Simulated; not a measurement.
Write the native input for the program that does the following.

- Task: relaxation of cell and atoms
- Functional: PBE
- Potentials or basis: built-in PAW
- Cutoff: 420 eV (not typed: the program's choice for these potentials)
- k mesh: 4 × 4 × 4
- Occupations: fermi-dirac, width 0.05 eV
- Spin: collinear spin, ferromagnetic start
- Starting moments: [0.0, 0.0, 4.0, 1.0, 0.0, 0.0, 0.0, 0.0, 0.0, 0.0] μB
- Target pressure: 20 GPa
- Target pressure (GPa): 20

NaLaMnMoO6:

```
Na La Mn Mo O
1.0
     4.97775   -2.88146    0.02055
     4.97775    2.88146    0.02055
    -3.06086    0.00000    4.59785
Na La Mn Mo O
1 1 1 1 6
Direct
  0.99482 0.99482 0.49994
  0.75307 0.75307 0.78825
  0.25016 0.25016 0.19811
  0.49867 0.49867 0.99722
  0.30338 0.30338 0.61396
  0.32902 0.82850 0.87649
  0.19558 0.63630 0.15354
  0.63630 0.19558 0.15354
  0.82850 0.32902 0.87649
  0.71050 0.71050 0.34246
```

The cell was built by a generator and needn't be a form met in nature.

These files were run (other wordings do the same):

input.yaml

```yaml
crystal:
  lattice:
    - [4.97775, -2.88146, 0.02055]
    - [4.97775, 2.88146, 0.02055]
    - [-3.06086, 0.0, 4.59785]
  atoms:
    - { symbol: Na, position: [0.99482, 0.99482, 0.49994] }
    - { symbol: La, position: [0.75307, 0.75307, 0.78825] }
    - { symbol: Mn, position: [0.25016, 0.25016, 0.19811], spin: 4.0 }
    - { symbol: Mo, position: [0.49867, 0.49867, 0.99722], spin: 1.0 }
    - { symbol: O, position: [0.30338, 0.30338, 0.61396] }
    - { symbol: O, position: [0.32902, 0.8285, 0.87649] }
    - { symbol: O, position: [0.19558, 0.6363, 0.15354] }
    - { symbol: O, position: [0.6363, 0.19558, 0.15354] }
    - { symbol: O, position: [0.8285, 0.32902, 0.87649] }
    - { symbol: O, position: [0.7105, 0.7105, 0.34246] }
hamiltonian:
  xc: pbe
  pseudopotentials: { kind: paw }
magnetization:
  spin_polarized: true
kpoints:
  mp_grid: { grid: [4, 4, 4] }
scf:
  occupations: { method: fermi_dirac, width: 0.05 }
output:
  forces: true
  stress: true
  eigenvalues: true
relax:
  f_tol: 0.01
  max_steps: 40
  cell: { stress_tol: 0.05, p_target: 20.0 }
```

Potentials or basis: built-in PAW.

Command:

```console
$ dft run input.yaml --threads 8 --pin off --max-ram 20480MiB --backend cpu --events-out ev --progress --plain --runs-dir out
```

It gave:

* Relaxed volume: 11.15 Å³/atom
* Relaxed cell: a = 5.382 Å, b = 5.382 Å, c = 5.357 Å, α = 119.84°, β = 119.84°, γ = 61.86°
* Space group after relaxing (to 0.05 Å): Cm (No. 8)
* Energy change on relaxing (the enthalpy is what falls): +101.3 meV/atom
* Ionic steps: 14
* Pressure after relaxing: 20.0 GPa
* Largest force after relaxing: 0.007 eV/Å
* Band gap on the k mesh: 0.57 eV, indirect (least direct gap 0.74 eV)
* Net moment: 5.00 μB per cell
* Absolute moment: 5.01 μB per cell
* Site moments: Na +0.00; La +0.01; Mn +3.75; Mo +0.11; O +0.03, +0.05, +0.04 μB

Caveat: the volume moved by over 15 %; the plane-wave basis is chosen anew once the cell has moved, so the energies of steps on either side of that aren't comparable; the pressure holds a Pulay correction of +0.7 GPa for the finite cutoff; spin-orbit coupling is left out, which moves the levels of the heavy elements; a cell with one magnetic atom can't hold antiferromagnetic order, which such compounds often take.

It took 82 s on 8 threads of AMD EPYC 7B13 (Zen 3) (shared host), peak memory 0.97 GiB.
